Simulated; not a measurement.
# BaO3: one candidate structure, part 4 of 4

Aim: relax BaO3 from this start, anti-K3N type (P6_3/mcm, No. 193), and see where it ends.

DFT PBE, scalar-relativistic, plane waves, PAW. Earlier steps stand in the parts before.

### 5 Relaxing cell and atoms

The input, input.yaml:

```yaml
crystal:
  lattice:
    - [4.1813848456, 0.0, 0.0]
    - [-2.0906924228, 3.6211854993, 0.0]
    - [0.0, 0.0, 7.6486347076]
  atoms:
    - { symbol: Ba, position: [0.0, 0.0, 0.0] }
    - { symbol: Ba, position: [0.0, 0.0, 0.5] }
    - { symbol: O, position: [0.480830097, 0.0, 0.25] }
    - { symbol: O, position: [0.480830097, 0.480830097, 0.75] }
    - { symbol: O, position: [0.0, 0.480830097, 0.25] }
    - { symbol: O, position: [0.519169903, 0.0, 0.75] }
    - { symbol: O, position: [0.519169903, 0.519169903, 0.25] }
    - { symbol: O, position: [0.0, 0.519169903, 0.75] }
basis:
  ecutwfc: 420
kpoints:
  mp_grid: { grid: [12, 12, 6] }
hamiltonian:
  xc: pbe
scf:
  occupations: { method: gaussian, width: 0.1 }
output:
  forces: true
  stress: true
  eigenvalues: true
relax:
  adjacent_minimum: "off"
  f_tol: 0.01
  max_steps: 80
  cell: { stress_tol: 0.05 }
```

Command:

```bash
$ dft run input.yaml --threads 1 --pin off --max-ram 2560MiB --backend cpu --events-out ev --progress --plain --runs-dir out
```

Log:

```text
Warning: RAYON_NUM_THREADS=1 ignored (pool sized by the plan → 1); use --threads N
Engine: dft, x86_64-unknown-linux-gnu
Pseudopotentials: kind: paw
Pseudopotential: Ba, paw, valence charge 10, recommended cutoff 420 eV (normal), Ba.paw
Pseudopotential: O, paw, valence charge 6, recommended cutoff 420 eV (normal), O.paw
Functional definition: PBE
  parameter kappa = 0.804
  parameter beta = 0.06672455060314922
  exchange = pbe_x(kappa = kappa, mu = beta*pi^2/3)
  correlation = pbe_c(beta = beta)
Crystal: 8 atoms, lattice volume = 115.812 Å³
Basis set: ecut = 420 eV, 2263 PW (Γ), exchange–correlation on 60×60×108 points (8 copies of the dense FFT grid, shifted against one another)
Bands: 36, of which v1, the nominal top of the filled ones, is band 28 counted from 1 (27 counted from 0)
Symmetry: 24 space group operations
Space group: P63/mcm (ITA 193), of the structure as read, at distance tolerance 4.9e-5 Å
k-points: 76 of 864
Non-local potential: Ba, projectors of the file, l = 0: 3, l = 1: 2, l = 2: 2, l = 3: 2
Non-local potential: O, projectors of the file, l = 0: 2, l = 1: 2, l = 2: 1
PAW form: soft (Blöchl's): semilocal exchange-correlation on the pseudo side does not see the compensation charge
PAW one-centre angular grid: Ba, 194 points (default); XC on 64 Gauss nodes
PAW one-centre angular grid: O, 110 points (default); XC on 64 Gauss nodes
Initial density: superposition of atomic densities (neutral atoms: chi_scale 0, normalization atom), corrected by the library's trained network
Initial wavefunctions: pseudopotential atomic-orbital guess
Functional: x = pbe(κ = 0.804, μ = 0.2195149727645171), c = pbe(β = 0.06672455060314922)
SCF iter   1: F=—  HF=-15294.535340 eV  |F-HF|=—  |Δ(HF+E_count)|=         —  Δρ=2.64e-3  dr2=2.44e-3  ethr=1.77e-3  ⟨swp⟩=8.3  Hψ=13239  notcnv=0
preconditioner: auto → LDOS  [metal: Δε(μ)=0.016 eV  Ē_g=12.616 eV  σ=0.100 eV  W_gap=0.09  n_scr=34 (ndim 8)  ℏωp=25.8 eV  f_vac=0.028  D(μ)=3.50/eV (n_scr^D=22)  β→1.0]
SCF iter   2: F=—  HF=-15294.537528 eV  |F-HF|=—  |Δ(HF+E_count)|=   2.19e-3  Δρ=1.05e-3  dr2=1.18e-3  ethr=4.36e-6  ⟨swp⟩=2.1  Hψ=5421  notcnv=0
SCF iter   3: F=—  HF=-15294.537143 eV  |F-HF|=—  |Δ(HF+E_count)|=   3.85e-4  Δρ=2.43e-4  dr2=2.30e-5  ethr=2.11e-6  ⟨swp⟩=2.0  Hψ=4486  notcnv=0  defer=2
SCF iter   4: F=—  HF=-15294.537289 eV  |F-HF|=—  |Δ(HF+E_count)|=   1.46e-4  Δρ=4.38e-5  dr2=8.35e-7  ethr=4.11e-8  ⟨swp⟩=2.0  Hψ=4400  notcnv=0  defer=2
iter 5 did not close the SCF: its close was put off for the readings that it lacked (scf_convergence_deferred on its scf_iter line)
SCF iter   5: F=-15294.537289 eV  HF=-15294.537289 eV  |F-HF|=3.60e-9  |Δ(HF+E_count)|=   6.26e-7  Δρ=5.87e-6  dr2=2.87e-8  ethr=1.49e-9  ⟨swp⟩=2.0  Hψ=4505  notcnv=0  defer=2
SCF iter   6: F=-15294.537289 eV  HF=-15294.537289 eV  |F-HF|=8.35e-10  |Δ(HF+E_count)|=   7.66e-9  Δρ=1.22e-6  dr2=6.40e-10  ethr=5.13e-11  ⟨swp⟩=7.4  Hψ=12060  notcnv=0
SCF 1 converged in 6 iterations: F = -15294.537289 eV  dr2 = 6.40e-10
relax step   1: F+E_penalty+E_count = -15294.53728948 eV  Δ(F+E_penalty+E_count) = +0.000e0 eV  max|allowed force component| = 2.183e-1 eV/Å  Δτ_max = 0.0000 Å  P = -0.169 GPa  Ω = 115.812 Å³  (6 SCF iters, dr2 threshold 1.00e-7 eV, accepted)
Crystal: 8 atoms, lattice volume = 115.893 Å³
Initial density: handed on by an earlier stage of this run
Initial wavefunctions: those handed on with the density
iter 1 solved again at ethr=3.47e-5 eV; its pass at ethr=3.10e-3 eV (dr2=1.94e-2 eV) is discarded
SCF iter   1: F=—  HF=-15294.572729 eV  |F-HF|=—  |Δ(HF+E_count)|=         —  Δρ=1.03e-2  dr2=1.94e-2  ethr=3.47e-5  ⟨swp⟩=1.1  Hψ=11709  notcnv=0
preconditioner: auto → LDOS  [metal: Δε(μ)=0.055 eV  Ē_g=12.633 eV  σ=0.100 eV  W_gap=0.30  n_scr=34 (ndim 8)  ℏωp=25.8 eV  f_vac=0.029  D(μ)=5.88/eV (n_scr^D=54)  β→1.0]
SCF iter   2: F=—  HF=-15294.577098 eV  |F-HF|=—  |Δ(HF+E_count)|=   4.37e-3  Δρ=6.06e-4  dr2=2.02e-4  ethr=3.47e-5  ⟨swp⟩=1.0  Hψ=2736  notcnv=0
SCF iter   3: F=—  HF=-15294.577276 eV  |F-HF|=—  |Δ(HF+E_count)|=   1.78e-4  Δρ=2.80e-4  dr2=3.59e-5  ethr=3.60e-7  ⟨swp⟩=2.0  Hψ=4693  notcnv=0
SCF iter   4: F=-15294.577268 eV  HF=-15294.577267 eV  |F-HF|=9.89e-7  |Δ(HF+E_count)|=   8.93e-6  Δρ=3.57e-5  dr2=6.93e-7  ethr=1.43e-9  ⟨swp⟩=5.8  Hψ=13977  notcnv=0
SCF 2 converged in 4 iterations: F = -15294.577268 eV  dr2 = 6.93e-7
relax step   2: F+E_penalty+E_count = -15294.57726837 eV  Δ(F+E_penalty+E_count) = -3.998e-2 eV  max|allowed force component| = 7.853e-2 eV/Å  Δτ_max = 0.0472 Å  P = -0.338 GPa  Ω = 115.893 Å³  energy of the carried Pulay correction = -3.181e-4 eV  (4 SCF iters, dr2 threshold 8.00e-7 eV, accepted)
Crystal: 8 atoms, lattice volume = 114.664 Å³
Basis set: ecut = 420 eV, 2227 PW (Γ), exchange–correlation on 60×60×108 points (8 copies of the dense FFT grid, shifted against one another)
iter 1 solved again at ethr=1.78e-5 eV; its pass at ethr=3.10e-3 eV (dr2=9.95e-3 eV) is discarded
SCF iter   1: F=—  HF=-15294.585498 eV  |F-HF|=—  |Δ(HF+E_count)|=         —  Δρ=6.63e-3  dr2=9.99e-3  ethr=1.78e-5  ⟨swp⟩=1.4  Hψ=12880  notcnv=0
preconditioner: auto → LDOS  [metal: Δε(μ)=0.038 eV  Ē_g=12.671 eV  σ=0.100 eV  W_gap=0.21  n_scr=34 (ndim 8)  ℏωp=26.0 eV  f_vac=0.027  D(μ)=6.21/eV (n_scr^D=66)  β→1.0]
SCF iter   2: F=—  HF=-15294.586360 eV  |F-HF|=—  |Δ(HF+E_count)|=   8.62e-4  Δρ=7.95e-4  dr2=2.89e-4  ethr=1.78e-5  ⟨swp⟩=2.8  Hψ=4672  notcnv=0
SCF iter   3: F=—  HF=-15294.586526 eV  |F-HF|=—  |Δ(HF+E_count)|=   1.67e-4  Δρ=2.73e-4  dr2=4.60e-5  ethr=5.16e-7  ⟨swp⟩=2.0  Hψ=4737  notcnv=0
SCF iter   4: F=—  HF=-15294.586516 eV  |F-HF|=—  |Δ(HF+E_count)|=   1.06e-5  Δρ=9.48e-5  dr2=5.23e-6  ethr=8.21e-8  ⟨swp⟩=2.3  Hψ=4019  notcnv=0
SCF iter   5: F=-15294.586514 eV  HF=-15294.586514 eV  |F-HF|=1.91e-7  |Δ(HF+E_count)|=   1.47e-6  Δρ=2.00e-5  dr2=2.58e-7  ethr=6.88e-10  ⟨swp⟩=4.6  Hψ=13289  notcnv=0
SCF 3 converged in 5 iterations: F = -15294.586514 eV  dr2 = 2.58e-7
relax step   3: F+E_penalty+E_count = -15294.58651402 eV  Δ(F+E_penalty+E_count) = -9.246e-3 eV  max|allowed force component| = 8.423e-3 eV/Å  Δτ_max = 0.0295 Å  P = +0.649 GPa  Ω = 114.664 Å³  energy of the carried Pulay correction = +4.551e-3 eV  (5 SCF iters, dr2 threshold 3.85e-7 eV, accepted)
Crystal: 8 atoms, lattice volume = 115.536 Å³
Basis set: ecut = 420 eV, 2239 PW (Γ), exchange–correlation on 60×60×108 points (8 copies of the dense FFT grid, shifted against one another)
iter 1 solved again at ethr=4.89e-6 eV; its pass at ethr=3.10e-3 eV (dr2=2.74e-3 eV) is discarded
SCF iter   1: F=—  HF=-15294.587155 eV  |F-HF|=—  |Δ(HF+E_count)|=         —  Δρ=2.03e-3  dr2=2.80e-3  ethr=4.89e-6  ⟨swp⟩=1.0  Hψ=13082  notcnv=0
preconditioner: auto → LDOS  [metal: Δε(μ)=0.008 eV  Ē_g=12.640 eV  σ=0.100 eV  W_gap=0.04  n_scr=34 (ndim 8)  ℏωp=25.9 eV  f_vac=0.028  D(μ)=6.47/eV (n_scr^D=66)  β→1.0]
SCF iter   2: F=—  HF=-15294.586474 eV  |F-HF|=—  |Δ(HF+E_count)|=   6.82e-4  Δρ=7.29e-4  dr2=2.40e-4  ethr=4.89e-6  ⟨swp⟩=2.0  Hψ=4710  notcnv=0
SCF iter   3: F=—  HF=-15294.586628 eV  |F-HF|=—  |Δ(HF+E_count)|=   1.54e-4  Δρ=1.16e-4  dr2=1.34e-5  ethr=4.29e-7  ⟨swp⟩=2.0  Hψ=4712  notcnv=0
SCF iter   4: F=-15294.586625 eV  HF=-15294.586625 eV  |F-HF|=1.59e-7  |Δ(HF+E_count)|=   2.71e-6  Δρ=2.15e-5  dr2=4.93e-7  ethr=1.43e-9  ⟨swp⟩=5.4  Hψ=13314  notcnv=0
SCF 4 converged in 4 iterations: F = -15294.586625 eV  dr2 = 4.93e-7
relax step   4: F+E_penalty+E_count = -15294.58662495 eV  Δ(F+E_penalty+E_count) = -1.109e-4 eV  max|allowed force component| = 6.244e-3 eV/Å  Δτ_max = 0.0060 Å  P = -0.044 GPa  Ω = 115.536 Å³  energy of the carried Pulay correction = +1.092e-3 eV  (4 SCF iters, dr2 threshold 8.00e-7 eV, accepted)
Crystal: 8 atoms, lattice volume = 115.463 Å³
iter 1 solved again at ethr=1.89e-7 eV; its pass at ethr=3.10e-3 eV (dr2=1.06e-4 eV) is discarded
SCF iter   1: F=—  HF=-15294.586973 eV  |F-HF|=—  |Δ(HF+E_count)|=         —  Δρ=6.29e-4  dr2=1.20e-4  ethr=1.89e-7  ⟨swp⟩=2.1  Hψ=12462  notcnv=0
preconditioner: auto → LDOS  [metal: Δε(μ)=0.001 eV  Ē_g=12.645 eV  σ=0.100 eV  W_gap=0.00  n_scr=34 (ndim 8)  ℏωp=25.9 eV  f_vac=0.028  D(μ)=6.38/eV (n_scr^D=66)  β→1.0]
SCF iter   2: F=—  HF=-15294.587151 eV  |F-HF|=—  |Δ(HF+E_count)|=   1.78e-4  Δρ=1.19e-4  dr2=6.63e-6  ethr=1.89e-7  ⟨swp⟩=2.1  Hψ=4669  notcnv=0
SCF iter   3: F=—  HF=-15294.587151 eV  |F-HF|=—  |Δ(HF+E_count)|=   6.16e-7  Δρ=3.02e-5  dr2=6.72e-7  ethr=1.18e-8  ⟨swp⟩=2.0  Hψ=4726  notcnv=0
SCF iter   4: F=-15294.587150 eV  HF=-15294.587150 eV  |F-HF|=2.76e-8  |Δ(HF+E_count)|=   1.72e-7  Δρ=7.14e-6  dr2=4.08e-8  ethr=3.42e-10  ⟨swp⟩=6.0  Hψ=11727  notcnv=0
SCF 5 converged in 4 iterations: F = -15294.587150 eV  dr2 = 4.08e-8
relax step   5: F+E_penalty+E_count = -15294.58715036 eV  Δ(F+E_penalty+E_count) = -5.254e-4 eV  max|allowed force component| = 1.218e-4 eV/Å  Δτ_max = 0.0026 Å  P = +0.006 GPa  Ω = 115.463 Å³  energy of the carried Pulay correction = +1.380e-3 eV  (4 SCF iters, dr2 threshold 1.91e-7 eV, accepted)
Initial wavefunctions: pseudopotential atomic-orbital guess (no wavefunctions were taken with the density)
iter 1 solved again at ethr=3.79e-7 eV; its pass at ethr=3.10e-3 eV (dr2=2.12e-4 eV) is discarded
SCF iter   1: F=—  HF=-15294.585670 eV  |F-HF|=—  |Δ(HF+E_count)|=         —  Δρ=2.56e-5  dr2=1.48e-7  ethr=3.79e-7  ⟨swp⟩=2.5  Hψ=18595  notcnv=0
eigensolver tolerance schedule: the retry pair's looser diagonalisation over-reported the residual by 1434.25 of it (diagonalisation noise at 0.21 of the residual, at the tolerance the schedule requests for it); recorded, not acted on — ethr = c·dr2/N_el stays at c = 1.0e-1
preconditioner: auto → LDOS  [metal: Δε(μ)=0.008 eV  Ē_g=12.643 eV  σ=0.100 eV  W_gap=0.05  n_scr=34 (ndim 8)  ℏωp=25.9 eV  f_vac=0.028  D(μ)=6.39/eV (n_scr^D=66)  β→1.0]
SCF iter   2: F=—  HF=-15294.585851 eV  |F-HF|=—  |Δ(HF+E_count)|=   1.81e-4  Δρ=7.30e-6  dr2=2.37e-8  ethr=2.64e-10  ⟨swp⟩=2.8  Hψ=5464  notcnv=0
SCF iter   3: F=—  HF=-15294.585851 eV  |F-HF|=—  |Δ(HF+E_count)|=   2.82e-9  Δρ=1.16e-6  dr2=1.06e-9  ethr=4.23e-11  ⟨swp⟩=2.0  Hψ=4723  notcnv=0
SCF iter   4: F=-15294.585851 eV  HF=-15294.585851 eV  |F-HF|=5.46e-12  |Δ(HF+E_count)|=  8.00e-11  Δρ=1.96e-7  dr2=3.24e-11  ethr=1.00e-12  ⟨swp⟩=5.0  Hψ=12810  notcnv=0
SCF 6 converged in 4 iterations: F = -15294.585851 eV  dr2 = 3.24e-11
relax step   6: F+E_penalty+E_count = -15294.58585069 eV  Δ(F+E_penalty+E_count) = +1.300e-3 eV  max|allowed force component| = 1.340e-4 eV/Å  Δτ_max = 0.0000 Å  P = -0.012 GPa  Ω = 115.463 Å³  stress off target by 1.39e-1 GPa  SCF on the basis re-selected at this cell (its energy is not comparable with the rows above)  (4 SCF iters)
basis re-selected at this cell: Δ(F+E_penalty+E_count) = +1.300e-3 eV, ΔP = -0.018 GPa vs the last step (what re-selecting the basis moved, of the pressure what is left beyond the Pulay correction that the steps carried, after the strain that the cell walked since its last selection, with what the two solves' SCF thresholds leave and, on support functions, any second-order correction that the steps lacked; it is no measure of the basis error at this ecutwfc). This SCF's stress stands 1.39e-1 GPa from its target on what of the cell is left free (relax.cell.stress_tol is 5.00e-2 GPa) and its largest allowed force component is 1.34e-4 eV/Å (relax.f_tol is 1.00e-2 eV/Å): not within both, so this SCF does not close the relaxation
Crystal: 8 atoms, lattice volume = 115.461 Å³
iter 1 solved again at ethr=3.14e-8 eV; its pass at ethr=3.10e-3 eV (dr2=1.76e-5 eV) is discarded
SCF iter   1: F=—  HF=-15294.585609 eV  |F-HF|=—  |Δ(HF+E_count)|=         —  Δρ=1.70e-4  dr2=2.05e-5  ethr=3.14e-8  ⟨swp⟩=2.1  Hψ=12541  notcnv=0
SCF iter   2: F=—  HF=-15294.585786 eV  |F-HF|=—  |Δ(HF+E_count)|=   1.77e-4  Δρ=6.23e-5  dr2=1.69e-6  ethr=3.14e-8  ⟨swp⟩=2.0  Hψ=4757  notcnv=0
SCF iter   3: F=—  HF=-15294.585786 eV  |F-HF|=—  |Δ(HF+E_count)|=   8.70e-8  Δρ=1.03e-5  dr2=9.84e-8  ethr=3.01e-9  ⟨swp⟩=2.0  Hψ=4719  notcnv=0
SCF iter   4: F=-15294.585786 eV  HF=-15294.585786 eV  |F-HF|=8.91e-10  |Δ(HF+E_count)|=   9.88e-9  Δρ=2.23e-6  dr2=4.01e-9  ethr=8.64e-11  ⟨swp⟩=4.3  Hψ=9726  notcnv=0
SCF 7 converged in 4 iterations: F = -15294.585786 eV  dr2 = 4.01e-9
relax step   7: F+E_penalty+E_count = -15294.58578592 eV  Δ(F+E_penalty+E_count) = +6.476e-5 eV  max|allowed force component| = 8.721e-5 eV/Å  Δτ_max = 0.0000 Å  P = -0.003 GPa  Ω = 115.461 Å³  energy of the carried Pulay correction = -1.380e-4 eV  (4 SCF iters, dr2 threshold 4.84e-8 eV, accepted)
iter 1 solved again at ethr=4.04e-7 eV; its pass at ethr=3.10e-3 eV (dr2=2.27e-4 eV) is discarded
SCF iter   1: F=—  HF=-15294.585668 eV  |F-HF|=—  |Δ(HF+E_count)|=         —  Δρ=9.22e-6  dr2=2.84e-8  ethr=4.04e-7  ⟨swp⟩=2.4  Hψ=18530  notcnv=0
eigensolver tolerance schedule: the retry pair's looser diagonalisation over-reported the residual by 7964.80 of it (diagonalisation noise at an unbounded share of the residual, at the tolerance the schedule requests for it); recorded, not acted on — ethr = c·dr2/N_el stays at c = 1.0e-1
preconditioner: auto → LDOS  [metal: Δε(μ)=0.008 eV  Ē_g=12.644 eV  σ=0.100 eV  W_gap=0.05  n_scr=34 (ndim 8)  ℏωp=25.9 eV  f_vac=0.028  D(μ)=6.39/eV (n_scr^D=66)  β→1.0]
SCF iter   2: F=—  HF=-15294.585849 eV  |F-HF|=—  |Δ(HF+E_count)|=   1.81e-4  Δρ=3.20e-6  dr2=6.23e-9  ethr=5.08e-11  ⟨swp⟩=3.0  Hψ=6943  notcnv=0
SCF iter   3: F=-15294.585849 eV  HF=-15294.585849 eV  |F-HF|=4.37e-11  |Δ(HF+E_count)|=   1.11e-9  Δρ=3.76e-7  dr2=4.77e-11  ethr=1.00e-12  ⟨swp⟩=5.8  Hψ=14337  notcnv=0
SCF 8 converged in 3 iterations: F = -15294.585849 eV  dr2 = 4.77e-11
relax step   8: F+E_penalty+E_count = -15294.58584916 eV  Δ(F+E_penalty+E_count) = -6.324e-5 eV  max|allowed force component| = 8.731e-5 eV/Å  Δτ_max = 0.0000 Å  P = -0.001 GPa  Ω = 115.461 Å³  stress off target by 8.12e-3 GPa  SCF on the basis re-selected at this cell (its energy is not comparable with the rows above)  (3 SCF iters)
basis re-selected at this cell: Δ(F+E_penalty+E_count) = -6.324e-5 eV, ΔP = +0.001 GPa vs the last step (what re-selecting the basis moved, of the pressure what is left beyond the Pulay correction that the steps carried, after the strain that the cell walked since its last selection, with what the two solves' SCF thresholds leave and, on support functions, any second-order correction that the steps lacked; it is no measure of the basis error at this ecutwfc). This SCF's stress stands 8.12e-3 GPa from its target on what of the cell is left free (relax.cell.stress_tol is 5.00e-2 GPa) and its largest allowed force component is 8.73e-5 eV/Å (relax.f_tol is 1.00e-2 eV/Å): within both
SCF converged after 3 iterations
Free energy (F): -15294.585849 eV
Harris-Foulkes:  -15294.585849 eV  (|F-HF|=4.37e-11)
Internal energy: -15294.553900 eV  (E = F + TS)
E sigma→0 (E₀):  -15294.569875 eV
Entropy (-TS):   -0.031949 eV (-3.994 meV/atom)
Fermi energy:    7.674421 eV
--- Per-component energies (eV) ---
  E_band       = -69.481990
  E_kinetic    = 1361.074407
  E_local      = -2441.096672  (includes V_loc(G=0)·N_el)
  E_nonlocal   = 403.733160
  E_hartree    = 855.969747
  E_xc         = -775.498662
  E_vxc        = -831.378282  (∫ρ·V_xc dr)
  E_paw        = -11389.875749  (= ΣΔE_a)
  E_vpaw       = -273.767608  (= ΣTr[D̂ρ^β])
  E_aug_tail   = 0.013467  (compensation charges beyond the density's cutoff)
  E_ewald      = -3308.873598
  E_smearing   = -0.031949  (= −TS)
  E_closure    = 0.000000  (closes the sum)
  Σ components = -15294.585849   (vs F -15294.585849, Δ=0.00e0)
--- Forces (eV/Å), atoms counted from 1 ---
  atom   1  Ba     0.00000000     0.00000000     0.00000000
  atom   2  Ba    -0.00000000     0.00000000     0.00000000
  atom   3  O     -0.00008731    -0.00000000    -0.00000000
  atom   4  O     -0.00004365    -0.00007561    -0.00000000
  atom   5  O      0.00004365    -0.00007561     0.00000000
  atom   6  O      0.00008731     0.00000000     0.00000000
  atom   7  O      0.00004365     0.00007561     0.00000000
  atom   8  O     -0.00004365     0.00007561    -0.00000000
  max |Σ_I F_I| component: 1.36e-20 eV/Å
--- Stress (GPa, compression-positive) ---
       -0.006228       0.000000      -0.000000
        0.000000      -0.006228       0.000000
       -0.000000       0.000000       0.008119
  P = ⅓ Tr σ = -0.0014 GPa (-0.014 kbar)
--- Band table (eV; the first three rows and the last of 76) ---
  k-point 0: bands = ["-17.7948", "-17.6125", "-11.6804", "-11.2688", "-7.7740", "-7.7740", "-7.7372", "-7.7372", "-2.8896", "-2.8896", "-2.7664", "-2.6330", "-2.5563", "-2.5563", "1.4099", "1.4849", "3.1345", "3.1345", "3.5787", "4.0919", "4.0919", "4.9716", "6.2428", "6.2428", "6.8337", "6.8337", "8.9600", "8.9859", "9.9431", "9.9431", "9.9839", "9.9839", "10.6706", "13.6258", "14.1031", "14.1031"]
  k-point 1: bands = ["-17.7832", "-17.6254", "-11.6524", "-11.2960", "-7.7715", "-7.7715", "-7.7396", "-7.7396", "-2.8693", "-2.8693", "-2.7599", "-2.6445", "-2.5809", "-2.5809", "1.4149", "1.4796", "3.1972", "3.1972", "3.6611", "4.0258", "4.0258", "4.8633", "6.2785", "6.2785", "6.7896", "6.7896", "8.9616", "8.9834", "9.9447", "9.9447", "9.9801", "9.9801", "10.8205", "13.3288", "14.1966", "14.1966"]
  k-point 2: bands = ["-17.7511", "-17.6600", "-11.5762", "-11.3705", "-7.7648", "-7.7648", "-7.7464", "-7.7464", "-2.8124", "-2.8124", "-2.7405", "-2.6740", "-2.6463", "-2.6463", "1.4286", "1.4659", "3.3699", "3.3699", "3.8475", "3.8475", "3.8920", "4.5812", "6.3789", "6.3789", "6.6739", "6.6739", "8.9667", "8.9790", "9.9505", "9.9505", "9.9714", "9.9714", "11.2493", "12.6504", "14.4540", "14.4540"]
  k-point 75: bands = ["-17.5899", "-17.5899", "-10.0658", "-10.0658", "-10.0658", "-10.0658", "-8.0093", "-8.0093", "-2.9335", "-2.9335", "-2.9335", "-2.9335", "-2.8558", "-2.8558", "4.3836", "4.3836", "4.3836", "4.3836", "4.8181", "4.8181", "5.3782", "5.3782", "5.3782", "5.3782", "6.8200", "6.8200", "7.3163", "7.3163", "7.3163", "7.3163", "8.7749", "8.7749", "14.2071", "14.2071", "14.2071", "14.2071"]
--- Relaxed structure (6 steps of the walk, 6 accepted, 2 SCFs on fresh bases) ---
  F+E_penalty+E_count = -15294.58584916 eV   max|allowed force component| = 8.731e-5 eV/Å   (the final SCF, on the basis selected at the relaxed cell)
  cell:  # Å, volume = 115.4607 Å³
    - [4.175436207624033, 1.7622644176152247e-33, 1.6658905822768924e-33]
    - [-2.0877181038120165, 3.616033827683769, -8.329452911384462e-34]
    - [3.047265199723341e-33, -3.36554664798041e-86, 7.647153737271268]
  atoms:
    - { symbol: Ba, position: [8.361004637662221e-20, -2.9940531151932247e-19, -2.649150957155856e-35] }
    - { symbol: Ba, position: [8.361004637662219e-20, -2.9940531151932247e-19, 0.5] }
    - { symbol: O, position: [0.5000088753943808, -2.9940531151932233e-19, 0.25] }
    - { symbol: O, position: [0.5000088753943807, 0.5000088753943805, 0.75] }
    - { symbol: O, position: [-1.1102230246251565e-16, 0.5000088753943805, 0.25] }
    - { symbol: O, position: [0.4999911246056193, -2.994053115193226e-19, 0.75] }
    - { symbol: O, position: [0.49999112460561934, 0.4999911246056194, 0.25] }
    - { symbol: O, position: [5.551115123125783e-17, 0.4999911246056194, 0.75] }
```

Wall time 86 s (1 thread of Intel Xeon 6975P-C (Granite Rapids), shared host); peak memory 0.59 GiB.

Step by step:

```csv
step,energy from step 1 (eV/cell),largest force component (eV/Å),pressure (GPa),volume (Å³)
1,0.0000,0.2183,-0.17,115.81
2,-0.0400,0.0785,-0.34,115.89
3,-0.0492,0.0084,0.65,114.66
4,-0.0493,0.0062,-0.04,115.54
5,-0.0499,0.0001,0.01,115.46
6,-0.0486,0.0001,-0.01,115.46
7,-0.0485,0.0001,0.00,115.46
8,-0.0486,0.0001,0.00,115.46
```

Step 1 is the start. Steps 6, 8 each repeat the geometry before them on a plane-wave basis chosen anew, so the energy can jump there without any move.

|  | before | after | change |
| --- | --- | --- | --- |
| a (Å) | 4.181 | 4.175 | -0.1 % |
| b (Å) | 4.181 | 4.175 | -0.1 % |
| c (Å) | 7.649 | 7.647 | 0.0 % |
| volume (Å³/atom) | 14.48 | 14.43 | -0.3 % |
| shortest distance (Å) | 2.095 | 2.088 | -0.4 % |
| space group (0.01 Å) | P6_3/mcm | P6/mmm | changed |

### 6 Results

The summary covers parts 1 to 4. Changes of volume or cell count from the first structure of part 1.

Formation energies count from the elements, computed with the same settings in runs not shown here.

| quantity | value |
| --- | --- |
| cell (conventional) | a = 4.175 Å, b = 4.175 Å, c = 3.824 Å, α = 90.00°, β = 90.00°, γ = 120.00° |
| space group | P6/mmm (No. 191) |
| volume | 14.43 Å³/atom |
| gap on the mesh | none (metal) |
| formation energy from the elements | -0.710 eV/atom |

**Reading.** The structure ended in another space group than at the start: P6_3/mcm to P6/mmm. With -0.71 eV/atom it lies under the elements, which doesn't yet make it stable against other compounds of them. With holes in the anion's p shell and no spin polarisation, a magnetic state may well lie lower, so these values are doubtful.
